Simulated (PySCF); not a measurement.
**USVWN5/def2-TZVP (core potential) run of InHSBr (SMILES [SH][In][Br])**

What is the vertical ionisation energy of InHSBr at USVWN5/def2-TZVP (core potential)? The job is set up through a Python script.

The calculation is run with PySCF 2.14.0.

## Step 1: The structure to begin with

InHSBr: 4 atoms, total charge 0, spin state doublet. As SMILES, `[SH][In][Br]`. Geometry: relaxed at PBE0-D4/def2-TZVP.

Bond lengths: S1–In2 2.430 Å, In2–Br3 2.505 Å, S1–H4 1.344 Å. Angles: S1–In2–Br3 116.5°, In2–S1–H4 92.9°.

## Step 2: A single-point energy at USVWN5/def2-TZVP (core potential)

mol.xyz reads:

```xyz
4

S     -1.137400    -0.834500     0.480600
In     0.480200     0.729600    -0.437100
Br     2.897200     0.144600    -0.132800
H     -2.184500    -0.100000     0.068900
```

run.py reads:

```python
from pyscf import gto, dft

mol = gto.M(
    atom='mol.xyz',
    basis='def2-tzvp',
    spin=1,
    ecp={'In': 'def2-svp'},
    max_memory=1860,
    verbose=3,
)

ks = dft.UKS(mol)
ks.xc = 'svwn'
ks.conv_tol = 1e-10
ks.grids.level = 4
ks.kernel()
if not ks.converged:
    ks = ks.newton().run(ks.mo_coeff, ks.mo_occ)

e_tot = ks.e_tot
print(f'total energy: {e_tot:.8f} hartree')
```

Run with:

```sh
$ OMP_NUM_THREADS=1 python run.py
```

What it wrote:

```text
converged SCF energy = -3157.94900731027  <S^2> = 0.75129777  2S+1 = 2.0012973
total energy: -3157.94900731 hartree
```

Wall time 29 s (1 thread of Arm Neoverse V1, shared host); peak memory 0.65 GiB.

## Step 3: The singlet cation

mol.xyz is that of step 2.

run.py reads:

```python
from pyscf import gto, dft

mol = gto.Mole()
mol.atom = 'mol.xyz'
mol.max_memory = 1860
mol.ecp = {'In': 'def2-svp'}
mol.charge = 1
mol.basis = 'def2-tzvp'
mol.verbose = 3
mol.build()

ks = dft.RKS(mol, xc='svwn')
ks.grids.level = 4
ks.conv_tol = 1e-10
ks.kernel()
if not ks.converged:
    ks = ks.newton().run(ks.mo_coeff, ks.mo_occ)

energy = ks.e_tot
print(f'total energy: {energy:.8f} hartree')
```

Run with:

```sh
$ OMP_NUM_THREADS=1 python run.py
```

What it wrote:

```text
converged SCF energy = -3157.63763308976
total energy: -3157.63763309 hartree
```

It took 17 s on 1 thread of Arm Neoverse V1, shared host; peak memory 0.65 GiB.

## Step 4: Summary of results

Level: USVWN5/def2-TZVP (core potential).

| quantity | value |
| --- | --- |
| doublet InHSBr: total energy | -3157.94901 Eh |
| doublet InHSBr: dipole moment | 2.85 D |
| doublet InHSBr: HOMO energy (highest over α and β) | -5.71 eV |
| doublet InHSBr: LUMO energy (lowest over α and β) | -5.14 eV |
| doublet InHSBr: ⟨S²⟩ | 0.751 |
| singlet cation: total energy | -3157.63763 Eh |
| singlet cation: HOMO energy | -12.13 eV |
| singlet cation: LUMO energy | -11.25 eV |
| singlet cation: HOMO–LUMO gap | 0.88 eV |
| vertical ionisation energy (to the singlet cation) | 8.473 eV |

In words: Removing an electron at fixed nuclei costs 8.47 eV (818 kJ/mol). Only the singlet of the ionised species was computed; a triplet could lie lower. Mulliken charges (doublet InHSBr) run from -0.32 on S1 to +0.42 on In2; they depend strongly on the basis.
